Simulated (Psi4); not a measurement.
# AlOF2 (SMILES [O][Al]([F])[F]) at UCAM-B3LYP/6-311+G(d,p)

Aim: the energy change on altering one bond length of AlOF2 at UCAM-B3LYP/6-311+G**, from 2 runs. 

The calculation is run with Psi4 1.11.

2 further runs of the same task are left out: 2 set aside as unsound or not needed.

## (1) The system as given

AlOF2 has 4 atoms, charge 0, and is taken as a doublet. SMILES: `[O][Al]([F])[F]`. The shape is that of a PBE0-D4/def2-TZVP optimisation.

Bond lengths: O1–Al2 1.725 Å, Al2–F3 1.631 Å, Al2–F4 1.631 Å. Angles: O1–Al2–F3 119.0°, O1–Al2–F4 119.0°, F3–Al2–F4 122.1°.

## (2) Energy and gradient at UCAM-B3LYP/6-311+G(d,p)

calc.dat reads:

```
memory 1.6 GB

molecule m {
  0 2
  O      0.682900    -0.910900     1.260000
  Al    -0.000600     0.004300    -0.032400
  F     -1.477200    -0.401600    -0.592500
  F      0.850400     1.247900    -0.655300
  symmetry c1
  no_reorient
  no_com
}

set {
  basis                6-311+G**
  reference            uks
  puream               true
  e_convergence        1e-09
  d_convergence        1e-08
  scf_type             pk
  dft_radial_points    99
  dft_spherical_points 590
  maxiter              200
}

gradient('cam-b3lyp')
print_variables()
```

Launch:

```sh
$ psi4 -n 1 calc.dat calc.out
```

calc.out:

```text
[...]
  Running in c1 symmetry.
[...]
  Nuclear repulsion =  149.228779344674905
[...]
  Multiplicity = 2
[...]
  Nalpha       = 20
  Nbeta        = 19
[...]
    Number of basis functions: 96
[...]
   @UKS iter   1:  -517.28205769841531   -1.00255e+00   8.30562e-03 ADIIS/DIIS
[...]
   @UKS iter  13:  -517.48185813843406   -7.95808e-13   1.76865e-09 DIIS
[...]
   @S^2 Observed:                7.528491223E-01
[...]
    Orbital Energies [Eh]
    ---------------------
    Alpha Occupied:
       1A    -56.167912     2A    -24.755254     3A    -24.755247
       4A    -19.280704     5A     -4.282943     6A     -2.839037
       7A     -2.835696     8A     -2.834060     9A     -1.274247
      10A     -1.265729    11A     -1.084146    12A     -0.591012
      13A     -0.557712    14A     -0.535349    15A     -0.531177
      16A     -0.523717    17A     -0.516212    18A     -0.496934
      19A     -0.487367    20A     -0.450967
    Alpha Virtual:
      21A     -0.035475    22A      0.010102    23A      0.040155
      24A      0.040406    25A      0.068683    26A      0.079627
[...]
  @UKS Final Energy:  -517.48185813843406
   => Energetics <=
    Nuclear Repulsion Energy =            149.2287793446749049
    One-Electron Energy =               -1016.9791337328399550
    Two-Electron Energy =                 386.4974300934817393
    DFT Exchange-Correlation Energy =     -36.2289338437507737
    Empirical Dispersion Energy =           0.0000000000000000
    VV10 Nonlocal Energy =                  0.0000000000000000
    Total Energy =                       -517.4818581384340632
[...]
 Multipole Moments:
 ------------------------------------------------------------------------------------
     Multipole            Electronic (a.u.)      Nuclear  (a.u.)        Total (a.u.)
 ------------------------------------------------------------------------------------
 L = 1.  Multiply by 2.5417464519 to convert [e a0] to [Debye]
 Dipole X            :          0.3260606           -0.3511111           -0.0250505
 Dipole Y            :         -0.6947752            0.7283004            0.0335252
 Dipole Z            :          2.9222209           -2.9695156           -0.0472948
 Magnitude           :                                                    0.0631527
[...]
  -Total Gradient:
     Atom            X                  Y                   Z
    ------   -----------------  -----------------  -----------------
       1       -0.002142113888     0.002869810532    -0.004052486200
       2       -0.003079171967     0.004142130922    -0.005838699990
       3        0.012627601759     0.003578799693     0.004688367674
       4       -0.007389464478    -0.010613596589     0.005234988465
[...]
```

It took 28 s on 1 thread of Intel Xeon Platinum 8375C at 2.90GHz (Ice Lake), shared host; peak memory 0.91 GiB.

## (3) The distorted shape at the same level

job.dat reads:

```
memory 1600 mb

molecule molecule1 {
  0 2
  O      1.024668    -1.368524     1.906234
  Al    -0.000600     0.004300    -0.032400
  F     -1.477200    -0.401600    -0.592500
  F      0.850400     1.247900    -0.655300
  units angstrom
  symmetry c1
}

set {
  basis 6-311+G**
  reference uks
  puream true
  e_convergence 1e-09
  d_convergence 1e-08
  scf_type pk
  dft_radial_points 99
  dft_spherical_points 590
  maxiter 200
}

energy_value, wavefunction = gradient('cam-b3lyp', return_wfn=True)
```

Launch:

```sh
$ psi4 job.dat job.out -n 1
```

job.out:

```text
[...]
  Running in c1 symmetry.
[...]
  Nuclear repulsion =  133.020592519176176
[...]
  Multiplicity = 2
[...]
  Nalpha       = 20
  Nbeta        = 19
[...]
    Number of basis functions: 96
[...]
   @UKS iter   1:  -517.11223767596027   -1.08470e+00   8.78374e-03 DIIS/ADIIS
[...]
   @UKS iter  16:  -517.37789840194080   -2.61480e-12   2.24705e-09 DIIS
[...]
   @S^2 Observed:                8.653351095E-01
[...]
    Orbital Energies [Eh]
    ---------------------
    Alpha Occupied:
       1A    -56.227834     2A    -24.778117     3A    -24.778110
       4A    -19.258767     5A     -4.334693     6A     -2.891387
       7A     -2.887174     8A     -2.886004     9A     -1.295103
      10A     -1.286692    11A     -1.008926    12A     -0.609856
      13A     -0.573129    14A     -0.552056    15A     -0.550631
      16A     -0.536559    17A     -0.528665    18A     -0.457678
      19A     -0.425737    20A     -0.387278
    Alpha Virtual:
      21A     -0.104748    22A     -0.021545    23A      0.026845
      24A      0.031772    25A      0.054596    26A      0.056115
[...]
  @UKS Final Energy:  -517.37789840194080
   => Energetics <=
    Nuclear Repulsion Energy =            133.0205925191761764
    One-Electron Energy =                -984.0513843184529605
    Two-Electron Energy =                 369.7641359096726319
    DFT Exchange-Correlation Energy =     -36.1112425123365739
    Empirical Dispersion Energy =           0.0000000000000000
    VV10 Nonlocal Energy =                  0.0000000000000000
    Total Energy =                       -517.3778984019407972
[...]
 Multipole Moments:
 ------------------------------------------------------------------------------------
     Multipole            Electronic (a.u.)      Nuclear  (a.u.)        Total (a.u.)
 ------------------------------------------------------------------------------------
 L = 1.  Multiply by 2.5417464519 to convert [e a0] to [Debye]
 Dipole X            :         -1.0758816            0.7516883           -0.3241933
 Dipole Y            :          1.4405991           -1.0065112            0.4340879
 Dipole Z            :         -2.0343081            1.4213570           -0.6129510
 Magnitude           :                                                    0.8180725
[...]
  -Total Gradient:
     Atom            X                  Y                   Z
    ------   -----------------  -----------------  -----------------
       1        0.025149972674    -0.033674872724     0.047554057326
       2       -0.027692340478     0.037099331729    -0.052379650538
       3        0.009640030979     0.004202588642     0.002201930742
       4       -0.007079176197    -0.007651782028     0.002658635813
[...]
```

It took 30 s on 1 thread of Intel Xeon Platinum 8375C at 2.90GHz (Ice Lake), shared host; peak memory 0.89 GiB.

## (4) Results

Level: UCAM-B3LYP/6-311+G**.

| quantity | value |
| --- | --- |
| first shape: total energy | -517.48186 Eh |
| first shape: dipole moment | 0.16 D |
| first shape: HOMO energy (highest over α and β) | -11.53 eV |
| first shape: LUMO energy (lowest over α and β) | -4.13 eV |
| first shape: ⟨S²⟩ | 0.753 |
| first shape: largest force on an atom | 0.717 eV/Å |
| distorted shape: total energy | -517.37790 Eh |
| distorted shape: dipole moment | 2.08 D |
| distorted shape: HOMO energy (highest over α and β) | -9.53 eV |
| distorted shape: LUMO energy (lowest over α and β) | -2.85 eV |
| distorted shape: ⟨S²⟩ | 0.865 |
| distorted shape: largest force on an atom | 3.595 eV/Å |
| energy change with the O1–Al2 bond stretched from 1.725 to 2.587 Å | 2.829 eV |

**Reading.** With the O1–Al2 bond stretched from 1.725 to 2.587 Å the energy rises by 2.83 eV (273 kJ/mol). The first shape isn't relaxed at this level, so the change isn't measured from a minimum. The largest force (first shape) is 0.72 eV/Å: the shape isn't a stationary point for this species at this level. ⟨S²⟩ (distorted shape) is 0.87 where a pure doublet has 0.75: the reference is spin-contaminated.
